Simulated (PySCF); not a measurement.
# singlet SrF+ at 6 levels

Wanted: a comparison of 6 runs (M06-2X/STO-6G, wB97X-V/STO-6G, BCCD(T)/STO-6G, CCSDTQ/STO-6G, QCISD(T)/STO-6G, FCI/STO-6G) of singlet SrF+. The job is set up through a Python script.

Program for the calculation: PySCF 2.14.0.

10 further runs of the same task are left out: 10 set aside as unsound or not needed.

**1. The molecule**

SrF+: 2 atoms, total charge +1, spin state singlet. SMILES of the parent species: `[F][Sr]`. Geometry: relaxed at PBE0-D4/def2-TZVP. That shape belongs to the parent species and isn't relaxed for this state.

Bond lengths: F1–Sr2 2.082 Å.

**2. A single-point energy at M06-2X/STO-6G (run 1)**

input.py reads:

```python
from pyscf import gto, dft

mol = gto.M(
    atom=[
    ('F', (0.000000, 0.000000, -0.069330)),
    ('Sr', (-0.000000, -0.000000, 2.012350)),
],
    charge=1,
    basis='sto-6g',
    verbose=3,
    max_memory=1860,
)

mf = dft.RKS(mol, xc='m06-2x')
mf.conv_tol = 1e-10
mf.grids.level = 5
mf.kernel()
if not mf.converged:
    mf = mf.newton().run(mf.mo_coeff, mf.mo_occ)

etot = mf.e_tot
print('E = %.10f Eh' % etot)
```

Launch:

```
$ OMP_NUM_THREADS=1 python input.py
```

What it wrote:

```text
converged SCF energy = -3217.46835907634
E = -3217.4683590763 Eh
```

Wall time 4.5 s (1 thread of Arm Neoverse V1, shared host); peak memory 0.21 GiB.

**3. The energy at wB97X-V/STO-6G (run 2)**

input.py reads:

```python
from pyscf import gto, dft

mol = gto.Mole()
mol.atom = '''
F      0.000000     0.000000    -0.131015
Sr     0.000000     0.000000     3.802790
'''
mol.max_memory = 1860
mol.basis = 'sto-6g'
mol.verbose = 3
mol.unit = 'bohr'
mol.charge = 1
mol.build()

mf = dft.RKS(mol, xc='wb97x-v')
mf.grids.level = 5
mf.nlcgrids.level = 1
mf.conv_tol = 1e-10
mf.kernel()
if not mf.converged:
    mf = mf.newton().run(mf.mo_coeff, mf.mo_occ)

e_final = mf.e_tot
print(f'total energy: {e_final:.8f} hartree')
```

Launch:

```
$ OMP_NUM_THREADS=1 python input.py
```

What it wrote:

```text
converged SCF energy = -3217.23472356932
total energy: -3217.23472357 hartree
```

Run time: 17 s. Hardware: 1 thread of Arm Neoverse V1, shared host; peak memory 0.21 GiB.

Runs 3 to 5 aren't shown in full; the table further down has their settings and results.

**4. A single-point energy at FCI/STO-6G (run 6)**

mol.xyz reads:

```xyz
2
FSr
F      0.000000     0.000000    -0.069330
Sr     0.000000     0.000000     2.012350
```

run.py reads:

```python
from pyscf import gto, scf, mcscf
from pyscf import fci

mol = gto.Mole()
mol.atom = 'mol.xyz'
mol.spin = 0
mol.max_memory = 1860
mol.basis = 'sto-6g'
mol.charge = 1
mol.verbose = 4
mol.build()

mf = scf.RHF(mol)
mf.conv_tol = 1e-10
mf.kernel()
if not mf.converged:
    mf = mf.newton().run(mf.mo_coeff, mf.mo_occ)

cas = mcscf.CASCI(mf, mf.mo_coeff.shape[-1] - 15, (mol.nelec[0] - 15, mol.nelec[1] - 15))  # full CI above the frozen core
cas.fcisolver = fci.direct_spin0.FCI(mol)  # even spin states alone
cas.kernel()
print('<S^2> = %.4f' % cas.fcisolver.spin_square(cas.ci, cas.ncas, cas.nelecas)[0])
e_tot = cas.e_tot
print(f'total energy: {e_tot:.8f} hartree')
```

Launch:

```
$ OMP_NUM_THREADS=1 python run.py
```

What it wrote:

```text
PySCF version 2.14.0

[... 54 lines left out ...]
converged SCF energy = -3215.57318487147
[... 1 line left out ...]
******** <class 'pyscf.mcscf.casci.CASCI'> ********
CAS (8e+8e, 12o), ncore = 15, nvir = 0
natorb = False
canonicalization = True
sorting_mo_energy = False
******** <class 'pyscf.fci.direct_spin0.FCISolver'> ********
max. cycles = 100
conv_tol = 1e-10
davidson only = False
linear dependence = 1e-14
level shift = 0.001
max iter space = 12
nroots = 1
pspace_size = 400
spin = None
Density matrix diagonal elements [1.99927219 1.99786417 1.99764373 1.99764373 1.99739916 1.97935069
 1.97935069 1.82404944 0.14480224 0.02287448 0.02287448 0.036875  ]
CASCI converged
CASCI E = -3215.63262038508  E(CI) = -70.5973668068618  S^2 = 0.0000000
<S^2> = 0.0000
total energy: -3215.63262039 hartree
```

Wall time 5.1 s (1 thread of Arm Neoverse V1, shared host); peak memory 0.17 GiB.

**5. The series**

| run | level | nlc grid | integration grid | energy (Eh) | HOMO energy (eV) | LUMO energy (eV) | HOMO–LUMO gap (eV) | wall time |
| --- | --- | --- | --- | --- | --- | --- | --- | --- |
| 1 | M06-2X/STO-6G | – | 5 | -3217.468359 | -9.76 | -3.94 | 5.81 | 4.5 s |
| 2 | wB97X-V/STO-6G | 1 | 5 | -3217.234724 | -9.93 | -2.25 | 7.68 | 17 s |
| 3 | BCCD(T)/STO-6G | – | – | -3215.630052 | – | – | – | 2.1 s |
| 4 | CCSDTQ/STO-6G | – | – | -3215.632624 | -10.81 | -1.31 | 9.50 | 20 s |
| 5 | QCISD(T)/STO-6G | – | – | -3215.637153 | -10.81 | -1.31 | 9.50 | 1.6 s |
| 6 | FCI/STO-6G | – | – | -3215.632620 | -10.81 | -1.31 | 9.50 | 5.1 s |

**6. Summary of results**

| quantity | value |
| --- | --- |
| run 6: total energy | -3215.63262 Eh |
| run 6: HOMO energy (Hartree–Fock orbitals) | -10.81 eV |
| run 6: LUMO energy (Hartree–Fock orbitals) | -1.31 eV |
| run 6: HOMO–LUMO gap (Hartree–Fock orbitals) | 9.50 eV |
| run 6: correlation energy (15 core orbitals frozen) | -59.4 mEh |

Against full CI in this basis: BCCD(T) +2.6 mEh; CCSDTQ -0.0 mEh; QCISD(T) -4.5 mEh. Totals of different functionals can't be ranked against each other. In run 5 the T1 diagnostic is large, so a single reference may not serve. In runs 1, 2, 3, 4, 5, 6 the basis is minimal, so the values are rough. In runs 1, 2, 3, 4, 5, 6 relativity is left out where basis or elements ask for it. All runs together took 50 s, the longest 20 s.
